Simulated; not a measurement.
**GeH4S2Se: rigid scan of one bond length from a Python script**

How does the energy of GeH4S2Se change as one bond is stretched? A script is to give a rigid scan of one bond length; the system is GeH4S2Se.

Computed with the Python package of the program. Level of theory: B3LYP+D3(BJ)/def2-SVP.

### 1 Starting point

Bond lengths: S1–Ge2 2.172 Å, Ge2–S3 2.196 Å, Ge2–Se4 2.304 Å, S1–H5 1.440 Å, Ge2–H6 1.563 Å, S3–H7 1.375 Å, Se4–H8 1.532 Å. Angles: S1–Ge2–S3 107.8°, S1–Ge2–Se4 110.7°, S1–Ge2–H6 110.1°, S3–Ge2–Se4 108.1°, S3–Ge2–H6 109.9°, Se4–Ge2–H6 110.2°, Ge2–S1–H5 93.1°, Ge2–S3–H7 94.6°, Ge2–Se4–H8 91.0°.

The script holds or builds the structure itself.

### 2 The code

File scan_geh4s2se.py:

```python
"""Potential curve of GeH4S2Se along one bond."""

import dft as az
import matplotlib.pyplot as plt
import numpy as np


def main() -> None:
    geometry_ang = [
        ("S", (-0.735, 1.217, -1.3679)),
        ("Ge", (0.2095, 0.4527, 0.4325)),
        ("S", (2.2317, -0.2144, -0.1025)),
        ("Se", (-0.9484, -1.3624, 1.2521)),
        ("H", (-1.9672, 1.5199, -0.6875)),
        ("H", (0.2883, 1.5762, 1.5165)),
        ("H", (1.8015, -1.1456, -1.0186)),
        ("H", (-0.7883, -2.1006, -0.0804)),
    ]
    mol = az.Crystal.molecule()
    for symbol, xyz in geometry_ang:
        mol = mol.atom(symbol, xyz)

    symbols = [site.symbol for site in mol.cartesian_sites]
    start = np.array([site.position_ang for site in mol.cartesian_sites])
    axis = (start[3] - start[1]) / np.linalg.norm(start[3] - start[1])
    moving = [3, 7]
    lengths, energies = [2.027, 2.119, 2.212, 2.304, 2.396, 2.488, 2.58, 2.718], []
    for length in lengths:
        xyz = start.copy()
        xyz[moving] += (length - np.linalg.norm(start[3] - start[1])) * axis
        point = az.Crystal.molecule()
        for symbol, place in zip(symbols, xyz):
            point = point.atom(symbol, place.tolist())
        calc = (
            point.calculation()
            .basis(gaussian="def2-SVP")
            .functional("b3lyp", dispersion="d3bj")
        )
        report = calc.run(threads=1).report
        energies.append(report["free_energy_ev"])
        print(f"r = {length:6.3f} A  E = {energies[-1]:.5f} eV  <S^2> = {abs(report['mean_field']['state']['spin_squared']):.3f}")

    # quartic fit about the minimum
    fit = np.polynomial.Polynomial.fit(lengths, np.array(energies) - min(energies), 4).convert()
    roots = [r.real for r in fit.deriv().roots() if abs(r.imag) < 1e-9 and fit.deriv(2)(r.real) > 0]
    r_e = min(roots, key=lambda r: abs(r - lengths[int(np.argmin(energies))]))
    print(f"minimum of the fit at {r_e:.4f} A, force constant {fit.deriv(2)(r_e):.2f} eV/A^2")
    plt.figure(figsize=(4.5, 3))
    plt.plot(lengths, np.array(energies) - min(energies), "o-")
    plt.xlabel("bond length (A)")
    plt.ylabel("E - E(min) (eV)")
    plt.tight_layout()
    plt.savefig("scan.png", dpi=100)


if __name__ == "__main__":
    main()
```

### 3 The calls as engine input

The package turns the script's settings into the engine's input (first run):

```yaml
crystal:
  periodic: [false, false, false]
  atoms:
    - { symbol: S, position_ang: [-0.735, 1.217, -1.3679] }
    - { symbol: Ge, position_ang: [0.2095, 0.4527, 0.4325] }
    - { symbol: S, position_ang: [2.2317, -0.2144, -0.1025] }
    - { symbol: Se, position_ang: [-0.8093203626331976, -1.1443816479968192, 1.153654822708497] }
    - { symbol: H, position_ang: [-1.9672, 1.5199, -0.6875] }
    - { symbol: H, position_ang: [0.2883, 1.5762, 1.5165] }
    - { symbol: H, position_ang: [1.8015, -1.1456, -1.0186] }
    - { symbol: H, position_ang: [-0.6492203626331976, -1.8825816479968192, -0.17884517729150295] }
basis:
  gaussian:
    orbitals: def2-SVP
hamiltonian:
  xc: b3lyp
  dispersion: d3bj
```

### 4 The run

Run with:

```sh
$ python scan_geh4s2se.py
```

The log of the run:

```text
r =  2.027 A  E = -143586.23996 eV  <S^2> = 0.000
r =  2.119 A  E = -143586.86479 eV  <S^2> = 0.000
r =  2.212 A  E = -143587.23113 eV  <S^2> = 0.000
r =  2.304 A  E = -143587.40752 eV  <S^2> = 0.000
r =  2.396 A  E = -143587.45373 eV  <S^2> = 0.000
r =  2.488 A  E = -143587.40945 eV  <S^2> = 0.000
r =  2.580 A  E = -143587.30360 eV  <S^2> = 0.000
r =  2.718 A  E = -143587.07424 eV  <S^2> = 0.000
minimum of the fit at 2.3896 A, force constant 10.69 eV/A^2
```

Wall time 19 s (1 thread of AMD EPYC 9R45 (Zen 5), shared host); peak memory 0.43 GiB.

### 5 Inputs of later runs

The engine's inputs for some of the other runs:

Run 4, against run 1:

```diff
@@ -7 +7 @@
-    - { symbol: Se, position_ang: [-0.8093203626331976, -1.1443816479968192, 1.153654822708497] }
+    - { symbol: Se, position_ang: [-0.9485474176156324, -1.3626310887936215, 1.2522043470746802] }
@@ -11 +11 @@
-    - { symbol: H, position_ang: [-0.6492203626331976, -1.8825816479968192, -0.17884517729150295] }
+    - { symbol: H, position_ang: [-0.7884474176156324, -2.1008310887936217, -0.0802956529253197] }
```

Run 6, against run 1:

```diff
@@ -7 +7 @@
-    - { symbol: Se, position_ang: [-0.8093203626331976, -1.1443816479968192, 1.153654822708497] }
+    - { symbol: Se, position_ang: [-1.0410303711057698, -1.5076054465792235, 1.3176668470146722] }
@@ -11 +11 @@
-    - { symbol: H, position_ang: [-0.6492203626331976, -1.8825816479968192, -0.17884517729150295] }
+    - { symbol: H, position_ang: [-0.8809303711057698, -2.245805446579223, -0.014833152985327822] }
```

Run 8, against run 1:

```diff
@@ -7 +7 @@
-    - { symbol: Se, position_ang: [-0.8093203626331976, -1.1443816479968192, 1.153654822708497] }
+    - { symbol: Se, position_ang: [-1.1566340629684415, -1.6888233938112256, 1.3994949719396619] }
@@ -11 +11 @@
-    - { symbol: H, position_ang: [-0.6492203626331976, -1.8825816479968192, -0.17884517729150295] }
+    - { symbol: H, position_ang: [-0.9965340629684414, -2.4270233938112256, 0.06699497193966197] }
```

### 6 The engine's runs

One row for each of the 8 runs:

```csv
run,distance (Å),energy from run 5 (eV),SCF cycles,CPU time (s)
1,2.03,1.2138,16,2.3
2,2.12,0.5889,16,2.3
3,2.21,0.2226,16,2.3
4,2.30,0.0462,16,2.3
5,2.40,0.0000,17,2.3
6,2.49,0.0443,17,2.3
7,2.58,0.1501,17,2.3
8,2.72,0.3795,17,2.3
```

### 7 Outcome

| quantity | value |
| --- | --- |
| bond length at the fit's minimum | 2.3896 Å |
| runs compared | 8 |
| range of energy | 1.214 eV |
| lowest point, distance (Å) | 2.40 |

In words: The lowest point, at 2.40, lies inside the range. The ends stand 1.21 and 0.379 eV above it. Notes:
- The rest of the molecule is held rigid at a force-field or estimated start geometry, and the basis set is modest; single-reference methods fail as a bond breaks.
- b3lyp holds the VWN-RPA fit, as in Gaussian; the form of ORCA and Turbomole is b3lyp5.
- The orbitals are restricted, so S² is zero by construction.
